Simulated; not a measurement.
## CH7Ge2NSi, SMILES N#[C][GeH2][GeH2][SiH3]: vertical spin-state energies, step by step

Computed with the program's Python interface.

Run as a notebook:

In [1]:
```python
import dft
from ase import Atoms
```

In [2]:
```python
BASIS = "def2-SVPD"
XC = "pbe0"

atoms = Atoms(["N", "C", "Ge", "Ge", "Si", "H", "H", "H", "H", "H", "H", "H"], positions=[
    [2.9874, 1.4826, 0.7861],
    [2.2849, 0.568, 0.88],
    [1.1339, -0.9278, 1.0326],
    [-0.4672, -0.8668, -0.7435],
    [-1.5947, 1.1504, -0.6657],
    [0.3935, -0.8712, 2.393],
    [1.9623, -2.2345, 0.9407],
    [-1.4735, -2.0338, -0.5774],
    [0.2655, -0.9957, -2.1032],
    [-2.288, 1.2706, 0.6253],
    [-2.5745, 1.2073, -1.7606],
    [-0.6297, 2.2508, -0.8075],
])
mol = dft.Crystal.molecule_from_ase(atoms)
```

In [3]:
```python
calculation = mol.calculation().basis(gaussian=BASIS).functional(XC)
found = {}
for unpaired in [0, 2]:
    report = calculation.spin("collinear", total=unpaired).run().report
    s = unpaired / 2
    found[unpaired] = report["free_energy_ev"]
    print(f"2S+1 = {unpaired + 1}: E = {found[unpaired]:.5f} eV, <S^2> = {abs(report['mean_field']['state']['spin_squared']):.3f} (pure state {s * (s + 1):.2f})")
lowest = min(found, key=found.get)
for unpaired, e in found.items():
    print(f"multiplicity {unpaired + 1}: {(e - found[lowest]):.3f} eV above the lowest")
```
```text
2S+1 = 1: E = -123515.51582 eV, <S^2> = 0.000 (pure state 0.00)
2S+1 = 3: E = -123509.64584 eV, <S^2> = 2.006 (pure state 2.00)
multiplicity 1: 0.000 eV above the lowest
multiplicity 3: 5.870 eV above the lowest
```

In order: multiplicity 1 (+0.00 eV) and multiplicity 3 (+5.87 eV), all at the one geometry.

These settings explore the input space; basis and method may be short of convergence. The geometry is a force-field or estimated start, not a minimum of this method, and the basis set is short of its limit. All parts are taken at fixed geometry, without zero-point energy. It ran for 88 s on 1 thread of Intel(R) Xeon(R) 6975P-C (Granite Rapids) (shared host), peak memory 1 GiB.

(Lines on the test bed's own set-up are left out of the output.)
